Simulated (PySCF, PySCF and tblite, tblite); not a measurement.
**C6H9N: a path driven as rotation about a bond, and NMR exchange**

How fast is rotation about a bond in C6H9N (`C=CC1CC(=N)C1`), and when do the exchanging lines merge?

Programs: PySCF 2.14.0 with density-fitted response routines of our own, and tblite 0.8.0. All values are computed, except where a source is named. Atoms count from 0 throughout.

## Step 1: The molecule as given

16 atoms, charge 0, multiplicity 1; geometry from: force field or distance geometry start.

Bonds of the start (Å): C0–C1 1.32, C0–H7 1.08, C0–H8 1.09, C1–C2 1.49, C1–H9 1.10, C2–C3 1.55, C2–C6 1.57, C2–H10 1.10, C3–C4 1.49, C3–H11 1.11, C3–H12 1.10, C4–C6 1.51, C4–N5 1.28, C6–H14 1.09, C6–H15 1.09, N5–H13 1.03.

## Step 2: GFN2-xTB relaxation, start minimum

The job: settings as JSON, then the geometry in Å.

```
{"job": {"xc": "GFN2-xTB", "basis": "xTB", "kind": "relax"}, "charge": 0, "multiplicity": 1}
C     -2.651700    -0.004600    -0.132800
C     -1.511600    -0.454300     0.359300
C     -0.265400     0.360100     0.265100
C      0.988600    -0.220000     0.969200
C      1.718300     0.037200    -0.306500
N      2.955400     0.089200    -0.624200
C      0.467500     0.280300    -1.121200
H     -3.561900    -0.588800    -0.055500
H     -2.728800     0.960600    -0.622700
H     -1.472100    -1.431000     0.859600
H     -0.457100     1.402300     0.568600
H      0.950300    -1.294700     1.231700
H      1.348400     0.352200     1.840100
H      3.541500    -0.117100     0.199000
H      0.468600     1.209300    -1.698900
H      0.202400    -0.571900    -1.742200
```

Started as:

```sh
OMP_NUM_THREADS=1 python ens_run.py task.json out
```

The driver reads the study from task.json and runs its stages one after another.

Log:

```text
step      E/eV     max force
  0    -551.76951    2.257
  1    -551.81349    2.349
  2    -551.85683    0.487
  3    -551.86980    0.329
  4    -551.88032    0.222
  5    -551.88309    0.214
  6    -551.88868    0.197
  7    -551.89384    0.221
  8    -551.89696    0.149
  9    -551.89919    0.109
 10    -551.90130    0.156
 11    -551.90310    0.129
 12    -551.90443    0.098
 13    -551.90543    0.082
 14    -551.90635    0.077
 15    -551.90711    0.065
 16    -551.90753    0.037
 17    -551.90770    0.029
 18    -551.90782    0.025
 19    -551.90801    0.046
 20    -551.90829    0.060
 21    -551.90867    0.053
 22    -551.90910    0.062
 23    -551.90957    0.065
 24    -551.91009    0.069
 25    -551.91070    0.080
 26    -551.91139    0.080
 27    -551.91215    0.081
 28    -551.91302    0.098
 29    -551.91403    0.106
 30    -551.91521    0.117
 31    -551.91645    0.105
 32    -551.91762    0.085
 33    -551.91864    0.069
 34    -551.91955    0.075
 35    -551.92059    0.086
 36    -551.92177    0.112
 37    -551.92255    0.179
 38    -551.92449    0.106
 39    -551.92644    0.089
 40    -551.92891    0.161
 41    -551.93179    0.217
 42    -551.93483    0.181
 43    -551.93830    0.129
 44    -551.93996    0.117
 45    -551.94096    0.121
 46    -551.94223    0.098
 47    -551.94355    0.104
 48    -551.94448    0.075
 49    -551.94531    0.079
 50    -551.94611    0.063
 51    -551.94698    0.071
 52    -551.94816    0.083
 53    -551.94977    0.107
 54    -551.95148    0.111
 55    -551.95257    0.122
 56    -551.95362    0.109
 57    -551.95442    0.110
 58    -551.95521    0.059
 59    -551.95608    0.069
 60    -551.95708    0.087
 61    -551.95800    0.074
 62    -551.95909    0.120
 63    -551.96024    0.072
 64    -551.96124    0.156
 65    -551.96190    0.066
 66    -551.96231    0.074
 67    -551.96251    0.059
 68    -551.96276    0.050
 69    -551.96304    0.039
 70    -551.96326    0.034
 71    -551.96339    0.035
 72    -551.96350    0.033
 73    -551.96361    0.025
 74    -551.96369    0.020
 75    -551.96375    0.014
 76    -551.96378    0.017
 77    -551.96381    0.017
 78    -551.96386    0.020
 79    -551.96392    0.018
 80    -551.96397    0.017
 81    -551.96400    0.016
 82    -551.96403    0.013
 83    -551.96405    0.012
 84    -551.96408    0.010
 85    -551.96410    0.012
 86    -551.96411    0.010
 87    -551.96412    0.008
 88    -551.96413    0.007
 89    -551.96414    0.007
 90    -551.96415    0.006
 91    -551.96415    0.006
 92    -551.96416    0.008
 93    -551.96417    0.009
 94    -551.96418    0.009
 95    -551.96419    0.010
 96    -551.96420    0.011
 97    -551.96422    0.014
 98    -551.96425    0.014
 99    -551.96428    0.015
100    -551.96432    0.016
101    -551.96437    0.021
102    -551.96444    0.027
103    -551.96458    0.042
104    -551.96479    0.049
105    -551.96503    0.041
106    -551.96519    0.022
107    -551.96526    0.022
108    -551.96529    0.027
109    -551.96532    0.016
110    -551.96535    0.013
111    -551.96536    0.011
112    -551.96537    0.007
113    -551.96538    0.006
114    -551.96539    0.006
115    -551.96539    0.005
116    -551.96540    0.005
117    -551.96540    0.005
118    -551.96541    0.005
119    -551.96541    0.005
120    -551.96541    0.003
```

The energy fell by 0.196 eV, and the atoms moved 0.48 Å (root mean square).

## Step 3: Relaxed scan, rotation

The job: settings as JSON, then the geometry in Å.

```
{"job": {"xc": "GFN2-xTB", "basis": "xTB", "coordinate": [["t", [3, 4, 5, 13], 0.5], ["t", [6, 4, 5, 13], 0.5]], "kind": "drive"}, "charge": 0, "multiplicity": 1}
C     -2.723105    -0.085080     0.228062
C     -1.476455    -0.471507     0.028679
C     -0.298225     0.437273     0.042727
C      0.860432    -0.004836     0.971759
C      1.769274    -0.039260    -0.237516
N      2.979599    -0.241153    -0.469773
C      0.650762     0.306953    -1.175377
H     -3.546323    -0.778637     0.210346
H     -2.973353     0.946186     0.417358
H     -1.250726    -1.514040    -0.159713
H     -0.615453     1.464896     0.224870
H      0.714018    -0.980600     1.435236
H      1.145322     0.708784     1.743737
H      3.553360    -0.453215     0.344576
H      0.808345     1.213289    -1.755983
H      0.394928    -0.500109    -1.860399
```

Log:

```text
point  coordinate     E/eV
  0    104.000     -551.90973
  1    118.100     -551.74781
  2    132.400     -551.49569
  3    147.800     -551.19767
  4    165.000     -551.10730
  5    180.000     -551.10625
  6    195.000     -551.10904
  7    212.200     -551.19841
  8    227.600     -551.49577
  9    241.900     -551.74726
 10    256.000     -551.90892
 11    270.000     -551.96427
```

The highest point is number 5, 18.5 kcal/mol above the first.

## Step 4: Nudged elastic band, leg 1

Changed since step 3:

```diff
@@ -1,2 +1,2 @@
-{"job": {"xc": "GFN2-xTB", "basis": "xTB", "coordinate": [["t", [3, 4, 5, 13], 0.5], ["t", [6, 4, 5, 13], 0.5]], "kind": "drive"}, "charge": 0, "multiplicity": 1}
+{"job": {"xc": "GFN2-xTB", "basis": "xTB", "kind": "neb"}, "charge": 0, "multiplicity": 1}
 C     -2.723105    -0.085080     0.228062
```

Log:

```text
image   E - E0 / eV
  0       0.0000
  1       0.0542
  2       4.3333
  3       5.0097
  4       3.3848
  5       0.1834
  6       0.0000
```

The run did not converge, so its numbers are no properties of the molecule.

## Step 5: Saddle search, leg 1

The job: settings as JSON, then the geometry in Å.

```
{"job": {"xc": "GFN2-xTB", "basis": "xTB", "kind": "saddle"}, "charge": 0, "multiplicity": 1}
C     -2.748785    -0.078950     0.146289
C     -1.491292    -0.464369     0.030115
C     -0.315083     0.444125     0.092756
C      0.807054     0.018037     1.070684
C      1.758835    -0.065626    -0.113846
N      2.952218    -0.286371    -0.224537
C      0.658608     0.292899    -1.101341
H     -3.569039    -0.771548     0.064640
H     -3.014033     0.949968     0.326377
H     -1.258451    -1.507650    -0.144256
H     -0.640684     1.473245     0.248474
H      0.636720    -0.934591     1.569536
H      1.083905     0.756419     1.820638
H      3.901388    -0.506342    -0.318189
H      0.834314     1.195867    -1.681815
H      0.404326    -0.515113    -1.785524
```

Log:

```text
step      E/eV     max force
  0    -551.10625   0.0663
  1    -551.10904   0.0980
  2    -551.10922   0.0258
  3    -551.10931   0.0195
  4    -551.10932   0.0162
  5    -551.10933   0.0022
lowest wavenumbers (cm-1): -1061.4 38.5 67.3 287.3 302.5 359.8
```

Point group Cs; 1 imaginary mode, 1061i cm⁻¹, carried by H13, N5. Steps downhill from it reached both ends.

At the saddle the angle C4–N5–H13 (179°) is nearly straight.

## Step 6: Shieldings, start: PBE0/pcSseg-1 in dichloromethane

The job: settings as JSON, then the geometry in Å.

```
{"job": {"kind": "nmr", "xc": "PBE0", "basis": "pcSseg-1", "solvent": "dichloromethane", "pop": false}, "charge": 0, "multiplicity": 1}
C     -2.723105    -0.085080     0.228062
C     -1.476455    -0.471507     0.028679
C     -0.298225     0.437273     0.042727
C      0.860432    -0.004836     0.971759
C      1.769274    -0.039260    -0.237516
N      2.979599    -0.241153    -0.469773
C      0.650762     0.306953    -1.175377
H     -3.546323    -0.778637     0.210346
H     -2.973353     0.946186     0.417358
H     -1.250726    -1.514040    -0.159713
H     -0.615453     1.464896     0.224870
H      0.714018    -0.980600     1.435236
H      1.145322     0.708784     1.743737
H      3.553360    -0.453215     0.344576
H      0.808345     1.213289    -1.755983
H      0.394928    -0.500109    -1.860399
```

Log:

```text
coarse grid: 13160 points
cycle   1  E = -288.2698594606  dE =  9.855e-01  |g| = 4.559e-01  |ddm| = 3.634e+00
cycle   2  E = -288.2504741282  dE =  1.939e-02  |g| = 5.700e-01  |ddm| = 9.534e-01
cycle   3  E = -288.3196512963  dE = -6.918e-02  |g| = 1.151e-01  |ddm| = 5.145e-01
cycle   4  E = -288.3225636864  dE = -2.912e-03  |g| = 2.949e-02  |ddm| = 1.024e-01
cycle   5  E = -288.3227603319  dE = -1.966e-04  |g| = 5.739e-03  |ddm| = 2.943e-02
cycle   6  E = -288.3227662283  dE = -5.896e-06  |g| = 2.570e-03  |ddm| = 6.328e-03
final grid: 126592 points
cycle   7  E = -288.3647198450  dE = -3.649e-05  |g| = 9.245e-03  |ddm| = 3.604e-02
cycle   8  E = -288.3647076474  dE =  1.220e-05  |g| = 1.161e-02  |ddm| = 1.930e-02
cycle   9  E = -288.3647416475  dE = -3.400e-05  |g| = 1.771e-03  |ddm| = 1.060e-02
cycle  10  E = -288.3647423927  dE = -7.452e-07  |g| = 2.036e-04  |ddm| = 1.354e-03
cycle  11  E = -288.3647423980  dE = -5.353e-09  |g| = 1.463e-04  |ddm| = 2.369e-04
cycle  12  E = -288.3647424025  dE = -4.426e-09  |g| = 2.809e-05  |ddm| = 1.115e-04
cycle  13  E = -288.3647424026  dE = -1.594e-10  |g| = 1.021e-05  |ddm| = 2.767e-05
converged SCF energy = -288.3647424026

GIAO shielding tensors (ppm)
atom      isotropic    diamagn.    paramagn.     s11        s22        s33       span
  0 C       67.310     253.439    -186.129    -42.054     84.730    159.252    201.306
  1 C       33.075     254.323    -221.248    -88.992     43.703    144.513    233.505
  2 C      155.235     247.703     -92.467    137.178    150.064    178.464     41.286
  3 C      140.056     252.453    -112.397    114.995    142.524    162.650     47.655
  4 C       -0.976     256.028    -257.004   -106.173    -25.110    128.356    234.529
  5 N      -59.562     321.754    -381.317   -341.505    -59.929    222.747    564.253
  6 C      140.829     249.942    -109.112    118.099    143.150    161.240     43.141
  7 H       26.398      28.615      -2.217     23.620     25.267     30.306      6.687
  8 H       26.260      30.951      -4.691     23.134     25.432     30.215      7.081
  9 H       25.378      31.573      -6.195     22.930     24.630     28.575      5.645
 10 H       28.846      32.755      -3.909     25.700     28.245     32.594      6.893
 11 H       29.021      31.031      -2.009     25.784     28.376     32.904      7.120
 12 H       28.545      30.715      -2.170     24.979     27.517     33.138      8.159
 13 H       21.323      31.778     -10.456     14.470     24.372     25.126     10.656
 14 H       28.439      29.983      -1.544     24.851     27.266     33.201      8.350
 15 H       28.888      30.238      -1.350     25.639     28.130     32.894      7.255
```

It took 38 s on 1 thread of Intel Xeon at 2.70GHz, shared host; peak memory 0.86 GiB.

Key values: HOMO -7.17 eV, LUMO -0.04 eV; dipole 2.53 D.

## Step 7: Shieldings, saddle of leg 1: PBE0/pcSseg-1 in dichloromethane

The job: settings as JSON, then the geometry in Å.

```
{"job": {"kind": "nmr", "xc": "PBE0", "basis": "pcSseg-1", "solvent": "dichloromethane", "pop": false}, "charge": 0, "multiplicity": 1}
C     -2.750899    -0.068562     0.158633
C     -1.497586    -0.463904     0.029742
C     -0.316016     0.438837     0.077054
C      0.797998     0.003563     1.060486
C      1.764270    -0.057602    -0.114996
N      2.957704    -0.284292    -0.217489
C      0.665951     0.290274    -1.110917
H     -3.576288    -0.758867     0.117692
H     -3.004981     0.967920     0.311330
H     -1.269007    -1.511738    -0.122876
H     -0.635600     1.470255     0.232690
H      0.625876    -0.962677     1.532678
H      1.055538     0.726263     1.832200
H      3.918311    -0.457823    -0.298811
H      0.841081     1.191920    -1.694470
H      0.423646    -0.523566    -1.792946
```

Log:

```text
coarse grid: 13160 points
cycle   1  E = -288.2223050880  dE =  1.057e+00  |g| = 4.849e-01  |ddm| = 3.641e+00
cycle   2  E = -288.2050641587  dE =  1.724e-02  |g| = 5.849e-01  |ddm| = 8.495e-01
cycle   3  E = -288.2767424966  dE = -7.168e-02  |g| = 1.213e-01  |ddm| = 5.048e-01
cycle   4  E = -288.2800036876  dE = -3.261e-03  |g| = 2.648e-02  |ddm| = 1.107e-01
cycle   5  E = -288.2801594223  dE = -1.557e-04  |g| = 6.307e-03  |ddm| = 2.655e-02
cycle   6  E = -288.2801668435  dE = -7.421e-06  |g| = 2.593e-03  |ddm| = 6.882e-03
final grid: 126592 points
cycle   7  E = -288.3225412633  dE = -3.518e-05  |g| = 9.031e-03  |ddm| = 3.619e-02
cycle   8  E = -288.3225272006  dE =  1.406e-05  |g| = 1.173e-02  |ddm| = 1.900e-02
cycle   9  E = -288.3225621703  dE = -3.497e-05  |g| = 1.997e-03  |ddm| = 1.087e-02
cycle  10  E = -288.3225630682  dE = -8.979e-07  |g| = 2.267e-04  |ddm| = 1.505e-03
cycle  11  E = -288.3225630743  dE = -6.092e-09  |g| = 1.582e-04  |ddm| = 2.661e-04
cycle  12  E = -288.3225630797  dE = -5.396e-09  |g| = 2.739e-05  |ddm| = 1.199e-04
cycle  13  E = -288.3225630798  dE = -1.631e-10  |g| = 9.370e-06  |ddm| = 2.943e-05
converged SCF energy = -288.3225630798

GIAO shielding tensors (ppm)
atom      isotropic    diamagn.    paramagn.     s11        s22        s33       span
  0 C       68.854     253.125    -184.271    -39.800     87.447    158.915    198.716
  1 C       31.618     253.919    -222.301    -91.300     42.094    144.059    235.359
  2 C      155.321     247.075     -91.753    136.651    149.434    179.878     43.227
  3 C      131.127     249.969    -118.841     96.131    139.849    157.400     61.269
  4 C       25.113     254.839    -229.726    -34.792    -16.198    126.330    161.123
  5 N     -112.761     323.464    -436.225   -590.316    -49.105    301.137    891.452
  6 C      131.131     249.970    -118.838     96.146    139.851    157.397     61.251
  7 H       26.412      28.457      -2.045     23.664     25.290     30.283      6.619
  8 H       26.255      30.762      -4.506     23.216     25.435     30.114      6.898
  9 H       25.274      31.230      -5.956     22.898     24.675     28.249      5.351
 10 H       28.711      32.388      -3.678     25.773     27.845     32.515      6.742
 11 H       28.939      30.083      -1.144     25.647     28.306     32.864      7.217
 12 H       28.528      29.878      -1.350     24.930     27.590     33.065      8.135
 13 H       10.596      31.823     -21.228    -10.899     20.918     21.768     32.667
 14 H       28.528      29.877      -1.350     24.930     27.589     33.065      8.135
 15 H       28.939      30.083      -1.144     25.647     28.306     32.864      7.218
```

Wall time 43 s (1 thread of Intel Xeon at 2.70GHz, shared host); peak memory 0.87 GiB.

This run: HOMO -5.81 eV, LUMO 0.08 eV; dipole 0.45 D.

## Step 8: Barriers, rates and exchange

The job: settings as JSON, then the geometry in Å.

```
{"job": {"smiles": "C=CC1CC(=N)C1", "charge": 0, "mult": 1, "motion": "rotation", "what": "imine", "atoms": [4, 5], "drives": [{"terms": [["t", [3, 4, 5, 13], 0.5], ["t", [6, 4, 5, 13], 0.5]], "by": 180, "n": 12}], "study": "path", "level": {"kind": "nmr", "xc": "PBE0", "basis": "pcSseg-1", "solvent": "dichloromethane"}, "fields": [90, 200, 800], "first": 3, "seed": 208, "kind": "path"}, "charge": 0, "multiplicity": 1}
C     -2.723105    -0.085080     0.228062
C     -1.476455    -0.471507     0.028679
C     -0.298225     0.437273     0.042727
C      0.860432    -0.004836     0.971759
C      1.769274    -0.039260    -0.237516
N      2.979599    -0.241153    -0.469773
C      0.650762     0.306953    -1.175377
H     -3.546323    -0.778637     0.210346
H     -2.973353     0.946186     0.417358
H     -1.250726    -1.514040    -0.159713
H     -0.615453     1.464896     0.224870
H      0.714018    -0.980600     1.435236
H      1.145322     0.708784     1.743737
H      3.553360    -0.453215     0.344576
H      0.808345     1.213289    -1.755983
H      0.394928    -0.500109    -1.860399
```

Log:

```text
stationary points (kcal/mol above the start)
  n  kind          group   xTB      DFT    lowest mode
  0  minimum      C1       0.00     0.00      38.6
  1  saddle       Cs      19.74    26.53   -1061.4
  2  minimum      C1       0.00     0.00      39.5

GFN2-xTB energies: T/K, barrier G, reaction G (kcal/mol), k forward, k back (1/s)
 150.00    18.09     0.00   1.37e-14   1.38e-14
 200.00    18.08     0.00   7.28e-08   7.32e-08
 250.00    18.06     0.00   0.000842   0.000847
 298.15    18.04     0.00      0.371      0.373
 350.00    18.01     0.00       41.4       41.6
 400.00    17.98     0.00   1.26e+03   1.26e+03
 500.00    17.91     0.01   1.55e+05   1.56e+05

PBE0/pcSseg-1 + D3(BJ), IEF-PCM dichloromethane energies: T/K, barrier G, reaction G (kcal/mol), k forward, k back (1/s)
 150.00    24.87     0.00   1.79e-24    1.8e-24
 200.00    24.87     0.00   2.81e-15   2.82e-15
 250.00    24.85     0.00   9.88e-10   9.93e-10
 298.15    24.83     0.00   3.95e-06   3.97e-06
 350.00    24.79     0.00     0.0024    0.00242
 400.00    24.76     0.00      0.247      0.248
 500.00    24.69     0.01        168        169
```

Barriers by level (kcal/mol; entropies in cal/(mol K)). Zero-point and thermal terms come from xTB in every row. ΔG‡ leaves symmetry out; the rate counts one path; effective ΔG‡, where given, is the barrier that would give that rate by Eyring's equation alone:

```csv
level,ΔE‡,with zero-point,ΔH‡,ΔS‡,ΔG‡ (298 K),ΔE of reaction,k at 298 K (1/s),effective ΔG‡
GFN2-xTB,19.74,18.09,18.20,0.5,18.04,0.00,0.37,18.04
"PBE0/pcSseg-1 + D3(BJ), IEF-PCM dichloromethane",26.53,24.88,24.98,0.5,24.83,0.00,4e-06,24.83
```

Sites that the driver pairs across this motion, and where their lines would merge (no couplings; faster rotations or exchange between molecules can average them sooner):

```csv
nucleus,sites: shielding (ppm),proton frequency (MHz),spread (Hz),coalescence (K),lines at 298 K
13C,C3: 140.1; C6: 140.8,90,18,473,2
13C,C3: 140.1; C6: 140.8,200,39,487,2
13C,C3: 140.1; C6: 140.8,800,156,514,2
1H,H11: 29.02; H15: 28.89,90,12,467,2
1H,H11: 29.02; H15: 28.89,200,27,481,2
1H,H11: 29.02; H15: 28.89,800,107,507,2
1H,H12: 28.55; H14: 28.44,90,10,462,2
1H,H12: 28.55; H14: 28.44,200,21,476,2
1H,H12: 28.55; H14: 28.44,800,84,502,2
```

## Step 9: Summary of results

| quantity | value |
| --- | --- |
| barrier (PBE0/pcSseg-1 + D3(BJ), IEF-PCM dichloromethane) | ΔE‡ 26.5, ΔG‡(298 K) 24.8 kcal/mol |
| barrier (GFN2-xTB) | ΔE‡ 19.7 kcal/mol |
| rate at 298 K | 4e-06 s⁻¹ |
| end of the path | the start, renumbered or mirrored |
| coalescence of 13C C3 | 514 K at 800 MHz |
| stages that failed or stayed incomplete | 1 |

What this shows: The saddle has a nearly straight angle, C4–N5–H13 (179°), which it lacks at the start: the motion passes through an in-plane inversion or a T-shaped form rather than a plain rotation or pyramidal inversion. DFT puts the top 26.5 kcal/mol above the start (xTB: 19.7); the rate from the DFT barrier is 4e-06 s⁻¹ at 298 K. An error of 1.4 kcal/mol changes that rate tenfold. The 13C lines of C3 and its partners, 156 Hz apart at 800 MHz, merge at 514 K, so by this path alone the exchange at 298 K is slow for them; other paths were not followed. The moving atom is hydrogen and the barrier is narrow, so tunnelling, which is left out, should speed the exchange.
